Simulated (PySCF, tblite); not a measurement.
# C₂H₄F₂: bond homolysis, EPR parameters

Wanted: bond homolysis, EPR parameters for C₂H₄F₂ (`CC(F)F`).

Computed with tblite 0.8.0 and PySCF 2.14.0 and routines of our own; the level stands in each step. Atoms count from 0.

## (1) The system as given

8 atoms, charge 0, multiplicity 1; geometry from: start built from the parent or by distance geometry.

## (2) Relaxing the molecule with GFN2-xTB

What the job is given:

```
{"job": {"kind": "relax", "xc": "GFN2-xTB", "basis": "xTB"}, "charge": 0, "multiplicity": 1}
C     -0.755600    -0.144500    -0.021400
C      0.698900     0.131700     0.003200
F      1.495100    -0.898700    -0.479000
F      0.954200     1.337900    -0.633100
H     -1.231700     0.082600    -1.002600
H     -0.939500    -1.223900     0.201800
H     -1.204700     0.520700     0.769100
H      1.001400     0.213100     1.112800
```

Started as:

```bash
OMP_NUM_THREADS=1 python redox_run.py task.json out
```

One launch serves the whole session: the jobs run in the order shown.

Output:

```text
step      E/eV     max force
  0    -429.35995    1.843
  1    -429.50315    0.986
  2    -429.55846    0.638
  3    -429.58369    0.501
  4    -429.60056    0.392
  5    -429.61158    0.407
  6    -429.62255    0.332
  7    -429.62730    0.196
  8    -429.63086    0.159
  9    -429.63384    0.214
 10    -429.63603    0.180
 11    -429.63718    0.084
 12    -429.63795    0.074
 13    -429.63872    0.108
 14    -429.63929    0.092
 15    -429.63959    0.041
 16    -429.63984    0.044
 17    -429.64025    0.099
 18    -429.64096    0.162
 19    -429.64205    0.182
 20    -429.64346    0.127
 21    -429.64520    0.135
 22    -429.64745    0.194
 23    -429.65016    0.268
 24    -429.65239    0.232
 25    -429.65348    0.103
 26    -429.65395    0.056
 27    -429.65421    0.054
 28    -429.65439    0.057
 29    -429.65448    0.031
 30    -429.65454    0.025
 31    -429.65458    0.018
 32    -429.65460    0.010
 33    -429.65460    0.008
```

The steps of the relaxation: (not every step is listed)

```csv
step,energy from step 0 (eV),largest force (eV/Å)
0,0.0000,1.8428
1,-0.1432,0.9857
2,-0.1985,0.6382
3,-0.2237,0.5008
4,-0.2406,0.3921
5,-0.2516,0.4067
6,-0.2626,0.3318
7,-0.2673,0.1964
8,-0.2709,0.1590
10,-0.2761,0.1805
12,-0.2780,0.0735
14,-0.2793,0.0924
16,-0.2799,0.0444
18,-0.2810,0.1616
20,-0.2835,0.1271
22,-0.2875,0.1936
24,-0.2924,0.2316
26,-0.2940,0.0560
28,-0.2944,0.0569
29,-0.2945,0.0314
30,-0.2946,0.0249
31,-0.2946,0.0185
32,-0.2946,0.0105
33,-0.2946,0.0077
```

Distances of close pairs at the start and the end, largest changes first:

```csv
bond,before (Å),after (Å),change (Å)
C1–H7,1.153,1.101,-0.052
C0–H6,1.127,1.086,-0.041
C0–C1,1.481,1.513,+0.032
C1–F2,1.389,1.357,-0.032
C0–H5,1.117,1.086,-0.032
C1–F3,1.387,1.357,-0.031
C0–H4,1.114,1.087,-0.027
```

The next job starts from the end point, and lists it.

## (3) Harmonic vibrations with GFN2-xTB

What the job is given:

```
{"job": {"kind": "ir", "xc": "GFN2-xTB", "basis": "xTB"}, "charge": 0, "multiplicity": 1}
C     -0.781165    -0.152092     0.000996
C      0.703131     0.133562     0.061371
F      1.397579    -0.760982    -0.685813
F      0.984349     1.354116    -0.459808
H     -1.115652    -0.110767    -1.032853
H     -0.972897    -1.142488     0.402844
H     -1.317116     0.591180     0.583622
H      1.119885     0.106296     1.080511
```

Output:

```text
mode    cm-1     km/mol
  1     176.1      0.04
  2     355.3      0.08
  3     436.3     22.91
  4     524.9     11.31
  5     884.8     11.75
  6     927.9     68.16
  7    1106.0    154.69
  8    1109.0     48.86
  9    1115.4    102.61
 10    1278.0     27.07
 11    1289.7     30.94
 12    1388.1     32.78
 13    1454.9      5.42
 14    1462.3      7.48
 15    2887.5     41.27
 16    3055.4      4.75
 17    3063.0      5.40
 18    3067.0      9.54
ZPE 153.011  H(298)-E 167.279  G(298)-E 82.320 kJ/mol  S 284.96 J/(mol K)
```

The strongest bands and the atoms that carry them (share of the mass-weighted mode):

| cm⁻¹ | km/mol | atoms |
| --- | --- | --- |
| 928 | 68.2 | C1 22 %, H6 18 %, H5 18 %, F3 14 % |
| 1106 | 154.7 | C1 38 %, H6 16 %, H5 14 %, C0 11 % |
| 1109 | 48.9 | C1 36 %, H4 30 %, C0 19 % |
| 1115 | 102.6 | C1 45 %, H7 22 %, F3 10 % |
| 1278 | 27.1 | H7 85 %, C1 11 % |
| 1290 | 30.9 | H7 63 %, C1 24 % |
| 1388 | 32.8 | H5 26 %, H6 26 %, H4 24 %, C0 22 % |
| 2888 | 41.3 | H7 93 % |

## (4) Optimising the geometry at PBE0-D3(BJ)/def2-SVP

The job, as its differences from that of step 3:

```diff
@@ -1,2 +1,2 @@
-{"job": {"kind": "ir", "xc": "GFN2-xTB", "basis": "xTB"}, "charge": 0, "multiplicity": 1}
+{"job": {"xc": "PBE0", "basis": "def2-SVP", "d3": "d3bj", "grid": 1, "kind": "geom"}, "charge": 0, "multiplicity": 1}
 C     -0.781165    -0.152092     0.000996
```

Output:

```text
step   0  E = -277.81506564  max force = 0.017541
step   1  E = -277.81557547  max force = 0.003196
step   2  E = -277.81562693  max force = 0.003216
step   3  E = -277.81566783  max force = 0.001045
step   4  E = -277.81566414  max force = 0.002031
step   5  E = -277.81569534  max force = 0.000724
step   6  E = -277.81570459  max force = 0.000235
optimisation converged
```

Wall time 11 s (1 thread of Arm Neoverse V1, shared host).

Along the way:

```
step  energy from step 0 (eV)  largest force component (eV/Å)
   0                   0.0000                          0.9020
   1                  -0.0139                          0.1643
   2                  -0.0153                          0.1654
   3                  -0.0164                          0.0537
   4                  -0.0163                          0.1044
   5                  -0.0171                          0.0372
   6                  -0.0174                          0.0121
```

Distances of close pairs at the start and the end, largest changes first:

```
 bond  before (Å)  after (Å)  change (Å)
C0–H5       1.086      1.099      +0.013
C0–C1       1.513      1.500      -0.013
C0–H6       1.086      1.098      +0.013
C0–H4       1.087      1.099      +0.012
C1–H7       1.101      1.105      +0.004
C1–F3       1.357      1.354      -0.003
C1–F2       1.357      1.355      -0.002
```

The next job starts from the end point, and lists it.

| at the end point | value |
| --- | --- |
| point group (found at 0.08 Å tolerance) | Cs |
| rotational constants (GHz, main isotopes) | 9.553, 9.056, 5.218 |
| dipole moment (D) | 2.07 |

## (5) Harmonic vibrations (C2H4F2): PBE0-D3(BJ)/def2-SVP

What the job is given:

```
{"job": {"xc": "PBE0", "basis": "def2-SVP", "d3": "d3bj", "grid": 2, "kind": "hessian"}, "charge": 0, "multiplicity": 1}
C     -0.737259    -0.227324     0.105600
C      0.692436     0.203778    -0.037244
F      1.344306    -0.616176    -0.895996
F      0.751119     1.457537    -0.544682
H     -1.217654    -0.208524    -0.883162
H     -0.789441    -1.246998     0.510975
H     -1.274593     0.454834     0.778351
H      1.248720     0.200286     0.917749
```

Output:

```text
coarse grid: 6824 points
cycle   1  E = -277.7001616636  dE =  3.461e-01  |g| = 6.759e-01  |ddm| = 2.618e+00
cycle   2  E = -277.6399253125  dE =  6.024e-02  |g| = 9.221e-01  |ddm| = 1.139e+00
cycle   3  E = -277.7793121124  dE = -1.394e-01  |g| = 5.191e-02  |ddm| = 6.641e-01
cycle   4  E = -277.7797999851  dE = -4.879e-04  |g| = 2.207e-02  |ddm| = 5.585e-02
cycle   5  E = -277.7799193195  dE = -1.193e-04  |g| = 2.326e-03  |ddm| = 2.053e-02
cycle   6  E = -277.7799204576  dE = -1.138e-06  |g| = 5.245e-04  |ddm| = 2.172e-03
final grid: 67112 points
cycle   7  E = -277.8156796169  dE = -1.609e-05  |g| = 6.023e-03  |ddm| = 1.383e-02
cycle   8  E = -277.8156750559  dE =  4.561e-06  |g| = 7.960e-03  |ddm| = 1.035e-02
cycle   9  E = -277.8156875095  dE = -1.245e-05  |g| = 5.530e-04  |ddm| = 5.650e-03
cycle  10  E = -277.8156875686  dE = -5.905e-08  |g| = 1.091e-04  |ddm| = 5.611e-04
cycle  11  E = -277.8156875708  dE = -2.198e-09  |g| = 2.124e-05  |ddm| = 9.162e-05
cycle  12  E = -277.8156875708  dE = -9.243e-11  |g| = 7.967e-06  |ddm| = 2.386e-05
converged SCF energy = -277.8156875708

mode    cm-1
  1     248.4
  2     385.0
  3     476.6
  4     580.5
  5     891.2
  6     969.3
  7    1157.1
  8    1189.3
  9    1194.2
 10    1370.8
 11    1404.4
 12    1439.9
 13    1461.0
 14    1461.8
 15    3078.1
 16    3081.8
 17    3188.5
 18    3191.2
ZPE 160.115  H(298)-E 173.736  G(298)-E 90.121 kJ/mol  S 280.44 J/(mol K)
```

It took 45 s on 1 thread of Arm Neoverse V1, shared host; peak memory 1.2 GiB.

Zero-point energy 160.12 kJ/mol (xTB gave 153.01).

## (6) Single point (C2H4F2): M06-2X/def2-TZVP

Geometry: PBE0-D3(BJ)/def2-SVP.

The job, as its differences from that of step 5:

```diff
@@ -1,2 +1,2 @@
-{"job": {"xc": "PBE0", "basis": "def2-SVP", "d3": "d3bj", "grid": 2, "kind": "hessian"}, "charge": 0, "multiplicity": 1}
+{"job": {"kind": "sp", "xc": "M06-2X", "basis": "def2-TZVP", "grid": 3}, "charge": 0, "multiplicity": 1}
 C     -0.737259    -0.227324     0.105600
```

Output:

```text
coarse grid: 30848 points
cycle   1  E = -278.2427445011  dE =  4.595e-01  |g| = 6.662e-01  |ddm| = 1.903e+00
cycle   2  E = -278.2325563546  dE =  1.019e-02  |g| = 7.797e-01  |ddm| = 6.574e-01
cycle   3  E = -278.3210939031  dE = -8.854e-02  |g| = 4.323e-02  |ddm| = 3.175e-01
cycle   4  E = -278.3213711448  dE = -2.772e-04  |g| = 2.109e-02  |ddm| = 3.225e-02
cycle   5  E = -278.3214625063  dE = -9.136e-05  |g| = 3.886e-03  |ddm| = 1.567e-02
cycle   6  E = -278.3214662349  dE = -3.729e-06  |g| = 4.760e-04  |ddm| = 3.223e-03
final grid: 95992 points
cycle   7  E = -278.3219175683  dE = -7.160e-06  |g| = 1.290e-03  |ddm| = 7.908e-03
cycle   8  E = -278.3219177326  dE = -1.644e-07  |g| = 1.091e-03  |ddm| = 1.219e-03
cycle   9  E = -278.3219178934  dE = -1.608e-07  |g| = 1.859e-04  |ddm| = 5.705e-04
cycle  10  E = -278.3219179004  dE = -6.925e-09  |g| = 7.978e-05  |ddm| = 1.744e-04
converged SCF energy = -278.3219179004
```

Wall time 8.1 s (1 thread of Arm Neoverse V1, shared host); peak memory 0.69 GiB.

## (7) Optimising the geometry with GFN2-xTB

This step treats C₂H₃F₂ radical, labelled `C[C](F)F` (the label fixes atoms and charge, not where charge and spin sit).

What the job is given:

```
{"job": {"kind": "relax", "xc": "GFN2-xTB", "basis": "xTB"}, "charge": 0, "multiplicity": 2}
C     -0.721000    -0.233400     0.100300
C      0.681700     0.212400    -0.060300
F      1.361800    -0.623800    -0.892800
F      0.748600     1.472200    -0.565300
H     -1.220900    -0.212400    -0.871800
H     -0.800400    -1.248700     0.502200
H     -1.274200     0.460700     0.767300
```

Output:

```text
step      E/eV     max force
  0    -413.46575    1.397
  1    -413.51606    0.867
  2    -413.53889    0.428
  3    -413.55436    0.403
  4    -413.56284    0.479
  5    -413.57260    0.437
  6    -413.58061    0.306
  7    -413.58698    0.281
  8    -413.59099    0.198
  9    -413.59277    0.118
 10    -413.59338    0.068
 11    -413.59367    0.060
 12    -413.59389    0.039
 13    -413.59402    0.030
 14    -413.59406    0.013
 15    -413.59407    0.009
```

Step by step:

```csv
step,energy from step 0 (eV),largest force (eV/Å)
0,0.0000,1.3968
1,-0.0503,0.8669
2,-0.0731,0.4278
3,-0.0886,0.4026
4,-0.0971,0.4792
5,-0.1069,0.4374
6,-0.1149,0.3064
7,-0.1212,0.2809
8,-0.1252,0.1976
9,-0.1270,0.1183
10,-0.1276,0.0683
11,-0.1279,0.0596
12,-0.1281,0.0394
13,-0.1283,0.0299
14,-0.1283,0.0132
15,-0.1283,0.0092
```

Close pairs (by a distance rule), those that changed most:

| bond | before (Å) | after (Å) | change (Å) |
| --- | --- | --- | --- |
| C0–H6 | 1.110 | 1.087 | -0.023 |
| C1–F2 | 1.362 | 1.342 | -0.020 |
| C1–F3 | 1.359 | 1.342 | -0.017 |
| C0–H5 | 1.095 | 1.087 | -0.008 |
| C0–H4 | 1.093 | 1.097 | +0.004 |
| C0–C1 | 1.481 | 1.478 | -0.003 |

The end geometry stands in the next job.

## (8) Vibrational analysis with GFN2-xTB

What the job is given:

```
{"job": {"kind": "ir", "xc": "GFN2-xTB", "basis": "xTB"}, "charge": 0, "multiplicity": 2}
C     -0.766906    -0.231542     0.080737
C      0.625659     0.206856    -0.147862
F      1.437770    -0.599123    -0.848694
F      0.836939     1.477766    -0.522801
H     -1.342705    -0.251786    -0.853118
H     -0.763677    -1.232981     0.503819
H     -1.251499     0.457746     0.767606
```

Output:

```text
mode    cm-1     km/mol
  1     114.0      0.05
  2     340.2      0.10
  3     370.2      5.85
  4     450.9     14.25
  5     863.5     12.94
  6     969.1     19.21
  7    1044.5     12.80
  8    1191.9    276.03
  9    1270.3    166.49
 10    1375.9     45.69
 11    1434.0     10.49
 12    1434.7      6.63
 13    2894.9      7.48
 14    3045.1      1.37
 15    3053.2      5.54
ZPE 118.744  H(298)-E 133.566  G(298)-E 45.626 kJ/mol  S 294.95 J/(mol K)
```

The strongest bands and the atoms that carry them (share of the mass-weighted mode):

```csv
cm⁻¹,km/mol,atoms
451,14.2,"F3 38 %, F2 38 %, C1 12 %"
864,12.9,"C0 32 %, F2 22 %, F3 22 %"
969,19.2,"H6 26 %, H5 26 %, C0 18 %"
1044,12.8,"H4 42 %, C0 19 %, C1 18 %"
1192,276.0,C1 62 %
1270,166.5,C1 69 %
1376,45.7,"H4 26 %, H6 25 %, H5 25 %, C0 22 %"
1434,10.5,"H5 44 %, H6 41 %"
```

## (9) Geometry optimisation at PBE0-D3(BJ)/def2-SVP

This step treats C₂H₃F₂ radical, labelled `C[C](F)F` (the label fixes atoms and charge, not where charge and spin sit).

The job, as its differences from that of step 8:

```diff
@@ -1,2 +1,2 @@
-{"job": {"kind": "ir", "xc": "GFN2-xTB", "basis": "xTB"}, "charge": 0, "multiplicity": 2}
+{"job": {"xc": "PBE0", "basis": "def2-SVP", "d3": "d3bj", "grid": 1, "kind": "geom"}, "charge": 0, "multiplicity": 2}
 C     -0.766906    -0.231542     0.080737
```

Output:

```text
step   0  E = -277.15123932  max force = 0.020016
step   1  E = -277.14990205  max force = 0.021117
step   2  E = -277.15220304  max force = 0.006535
step   3  E = -277.15256055  max force = 0.002180
step   4  E = -277.15260618  max force = 0.000907
step   5  E = -277.15262368  max force = 0.000601
step   6  E = -277.15264746  max force = 0.001076
step   7  E = -277.15265994  max force = 0.001007
step   8  E = -277.15266666  max force = 0.000395
optimisation converged
```

Run time: 19 s. Hardware: 1 thread of Arm Neoverse V1, shared host.

The steps of the relaxation: (the energy doesn't fall at every step)

| step | energy from step 0 (eV) | largest force component (eV/Å) |
| --- | --- | --- |
| 0 | 0.0000 | 1.0293 |
| 1 | 0.0364 | 1.0859 |
| 2 | -0.0262 | 0.3360 |
| 3 | -0.0360 | 0.1121 |
| 4 | -0.0372 | 0.0466 |
| 5 | -0.0377 | 0.0309 |
| 6 | -0.0383 | 0.0553 |
| 7 | -0.0387 | 0.0518 |
| 8 | -0.0388 | 0.0203 |

Distances of close pairs at the start and the end, largest changes first:

```
 bond  before (Å)  after (Å)  change (Å)
C1–F3       1.342      1.327      -0.015
C1–F2       1.342      1.328      -0.014
C0–H6       1.087      1.098      +0.011
C0–H5       1.087      1.098      +0.011
C0–H4       1.097      1.106      +0.009
C0–C1       1.478      1.482      +0.004
```

The next job starts from the end point, and lists it.

| at the end point | value |
| --- | --- |
| point group (found at 0.08 Å tolerance) | Cs |
| rotational constants (GHz, main isotopes) | 10.237, 9.227, 5.130 |
| dipole moment (D) | 1.84 |
| ⟨S²⟩ | 0.752 |

## (10) Harmonic vibrations (C2H3F2 radical, C[C](F)F): PBE0-D3(BJ)/def2-SVP

What the job is given:

```
{"job": {"xc": "PBE0", "basis": "def2-SVP", "d3": "d3bj", "grid": 2, "kind": "hessian"}, "charge": 0, "multiplicity": 2}
C     -0.651916    -0.371030     0.131483
C      0.584472     0.373931    -0.204950
F      1.329566    -0.162098    -1.164676
F      0.424845     1.672706    -0.425569
H     -1.345006    -0.381857    -0.730722
H     -0.408204    -1.408617     0.394753
H     -1.159264     0.105361     0.980562
```

Output:

```text
coarse grid: 6208 points
cycle   1  E = -277.0421745874  dE =  4.119e-01  |g| = 4.484e-01  |ddm| = 1.992e+00
cycle   2  E = -276.9844654844  dE =  5.771e-02  |g| = 6.230e-01  |ddm| = 7.283e-01
cycle   3  E = -277.1142396738  dE = -1.298e-01  |g| = 4.533e-02  |ddm| = 4.402e-01
cycle   4  E = -277.1149819077  dE = -7.422e-04  |g| = 1.891e-02  |ddm| = 4.970e-02
cycle   5  E = -277.1151762668  dE = -1.944e-04  |g| = 3.857e-03  |ddm| = 2.375e-02
cycle   6  E = -277.1151874470  dE = -1.118e-05  |g| = 8.811e-04  |ddm| = 6.279e-03
cycle   7  E = -277.1151882595  dE = -8.125e-07  |g| = 2.499e-04  |ddm| = 2.072e-03
final grid: 61744 points
cycle   8  E = -277.1526671015  dE = -1.737e-05  |g| = 3.956e-03  |ddm| = 8.629e-03
cycle   9  E = -277.1526628399  dE =  4.262e-06  |g| = 5.309e-03  |ddm| = 6.735e-03
cycle  10  E = -277.1526738124  dE = -1.097e-05  |g| = 3.878e-04  |ddm| = 3.805e-03
cycle  11  E = -277.1526738719  dE = -5.950e-08  |g| = 7.653e-05  |ddm| = 3.720e-04
cycle  12  E = -277.1526738744  dE = -2.540e-09  |g| = 1.733e-05  |ddm| = 7.839e-05
cycle  13  E = -277.1526738746  dE = -1.798e-10  |g| = 6.850e-06  |ddm| = 3.008e-05
cycle  14  E = -277.1526738746  dE = -3.268e-11  |g| = 1.425e-06  |ddm| = 1.036e-05
converged SCF energy = -277.1526738746

mode    cm-1
  1     198.3
  2     377.4
  3     462.1
  4     549.0
  5     890.2
  6     985.3
  7    1084.2
  8    1307.0
  9    1309.8
 10    1418.8
 11    1442.4
 12    1448.2
 13    3031.2
 14    3150.3
 15    3200.5
ZPE 124.739  H(298)-E 138.598  G(298)-E 52.811 kJ/mol  S 287.73 J/(mol K)
```

Wall time 71 s (1 thread of Arm Neoverse V1, shared host); peak memory 1.2 GiB.

Zero-point energy 124.74 kJ/mol (xTB gave 118.74).

## (11) Single point (C₂H₃F₂ radical, C[C](F)F): M06-2X/def2-TZVP

Geometry: PBE0-D3(BJ)/def2-SVP.

The job, as its differences from that of step 10:

```diff
@@ -1,2 +1,2 @@
-{"job": {"xc": "PBE0", "basis": "def2-SVP", "d3": "d3bj", "grid": 2, "kind": "hessian"}, "charge": 0, "multiplicity": 2}
+{"job": {"kind": "sp", "xc": "M06-2X", "basis": "def2-TZVP", "grid": 3}, "charge": 0, "multiplicity": 2}
 C     -0.651916    -0.371030     0.131483
```

Output:

```text
coarse grid: 28376 points
cycle   1  E = -277.5776139147  dE =  5.218e-01  |g| = 4.474e-01  |ddm| = 1.780e+00
cycle   2  E = -277.5717419401  dE =  5.872e-03  |g| = 5.209e-01  |ddm| = 6.699e-01
cycle   3  E = -277.6529427888  dE = -8.120e-02  |g| = 4.166e-02  |ddm| = 2.219e-01
cycle   4  E = -277.6537965768  dE = -8.538e-04  |g| = 1.813e-02  |ddm| = 5.495e-02
cycle   5  E = -277.6540509122  dE = -2.543e-04  |g| = 6.180e-03  |ddm| = 4.823e-02
cycle   6  E = -277.6540919068  dE = -4.099e-05  |g| = 2.198e-03  |ddm| = 1.703e-02
cycle   7  E = -277.6540977488  dE = -5.842e-06  |g| = 7.153e-04  |ddm| = 6.905e-03
final grid: 86184 points
cycle   8  E = -277.6548040844  dE = -6.375e-06  |g| = 1.375e-03  |ddm| = 5.860e-03
cycle   9  E = -277.6548045301  dE = -4.457e-07  |g| = 1.064e-03  |ddm| = 1.943e-03
cycle  10  E = -277.6548049398  dE = -4.097e-07  |g| = 1.766e-04  |ddm| = 7.214e-04
cycle  11  E = -277.6548049644  dE = -2.454e-08  |g| = 1.108e-04  |ddm| = 2.533e-04
cycle  12  E = -277.6548049726  dE = -8.255e-09  |g| = 3.108e-05  |ddm| = 1.133e-04
converged SCF energy = -277.6548049726
```

Wall time 16 s (1 thread of Arm Neoverse V1, shared host); peak memory 0.63 GiB.

## (12) Optimising the geometry with GFN2-xTB

This step treats C₂H₄F radical, labelled `C[CH]F` (the label fixes atoms and charge, not where charge and spin sit).

What the job is given:

```
{"job": {"kind": "relax", "xc": "GFN2-xTB", "basis": "xTB"}, "charge": 0, "multiplicity": 2}
C     -0.721000    -0.233400     0.100300
C      0.681700     0.212400    -0.060300
F      0.768600     1.449900    -0.541500
H     -1.220100    -0.193900    -0.903800
H     -0.792700    -1.250800     0.522300
H     -1.285600     0.453100     0.769600
H      1.249100     0.206100     0.906700
```

Output:

```text
step      E/eV     max force
  0    -298.22939    2.319
  1    -298.32634    1.210
  2    -298.36521    0.802
  3    -298.39236    0.400
  4    -298.40499    0.512
  5    -298.41710    0.472
  6    -298.42522    0.356
  7    -298.43230    0.269
  8    -298.43947    0.239
  9    -298.44469    0.200
 10    -298.44687    0.106
 11    -298.44761    0.084
 12    -298.44821    0.065
 13    -298.44863    0.050
 14    -298.44878    0.026
 15    -298.44881    0.017
 16    -298.44883    0.012
 17    -298.44885    0.011
 18    -298.44886    0.008
```

Step by step:

```
step  energy from step 0 (eV)  largest force (eV/Å)
   0                   0.0000                2.3187
   1                  -0.0969                1.2101
   2                  -0.1358                0.8022
   3                  -0.1630                0.3996
   4                  -0.1756                0.5125
   5                  -0.1877                0.4719
   6                  -0.1958                0.3561
   7                  -0.2029                0.2692
   8                  -0.2101                0.2394
   9                  -0.2153                0.1997
  10                  -0.2175                0.1064
  11                  -0.2182                0.0839
  12                  -0.2188                0.0651
  13                  -0.2192                0.0502
  14                  -0.2194                0.0265
  15                  -0.2194                0.0168
  16                  -0.2194                0.0124
  17                  -0.2195                0.0114
  18                  -0.2195                0.0079
```

Close pairs (by a distance rule), those that changed most:

```
 bond  before (Å)  after (Å)  change (Å)
C1–H6       1.121      1.075      -0.046
C0–H3       1.122      1.090      -0.032
C1–F2       1.331      1.349      +0.019
C0–H4       1.104      1.087      -0.017
C0–H5       1.113      1.099      -0.014
C0–C1       1.481      1.471      -0.010
```

The end geometry stands in the next job.

## (13) Vibrational analysis with GFN2-xTB

What the job is given:

```
{"job": {"kind": "ir", "xc": "GFN2-xTB", "basis": "xTB"}, "charge": 0, "multiplicity": 2}
C     -0.760423    -0.210831     0.115960
C      0.615717     0.306754     0.081842
F      0.835473     1.436831    -0.622155
H     -1.192678    -0.195404    -0.884543
H     -0.759775    -1.227547     0.499737
H     -1.413753     0.395338     0.758664
H      1.355434     0.138256     0.843927
```

Output:

```text
mode    cm-1     km/mol
  1     109.2      0.74
  2     355.5     14.32
  3     445.5     16.73
  4     942.0     10.60
  5     996.6      5.90
  6    1127.1     33.20
  7    1162.0     49.47
  8    1289.9     95.70
  9    1387.8     26.11
 10    1443.6      6.13
 11    1456.6      8.04
 12    2866.5     19.03
 13    3007.4      8.92
 14    3046.4     14.32
 15    3116.5     31.80
ZPE 136.092  H(298)-E 149.937  G(298)-E 67.289 kJ/mol  S 277.20 J/(mol K)
```

Which atoms move in the most intense modes:

| cm⁻¹ | km/mol | atoms |
| --- | --- | --- |
| 356 | 14.3 | H6 32 %, C1 27 %, F2 17 % |
| 446 | 16.7 | H6 38 %, C1 20 %, F2 17 %, H3 10 % |
| 1127 | 33.2 | C1 37 %, C0 24 %, H3 17 % |
| 1162 | 49.5 | H6 58 %, F2 16 %, C1 16 % |
| 1290 | 95.7 | C1 51 %, H6 28 % |
| 1388 | 26.1 | H5 27 %, H3 26 %, H4 23 %, C0 21 % |
| 2866 | 19.0 | H5 92 % |
| 3116 | 31.8 | H6 92 % |

[end of part 1 of 4]
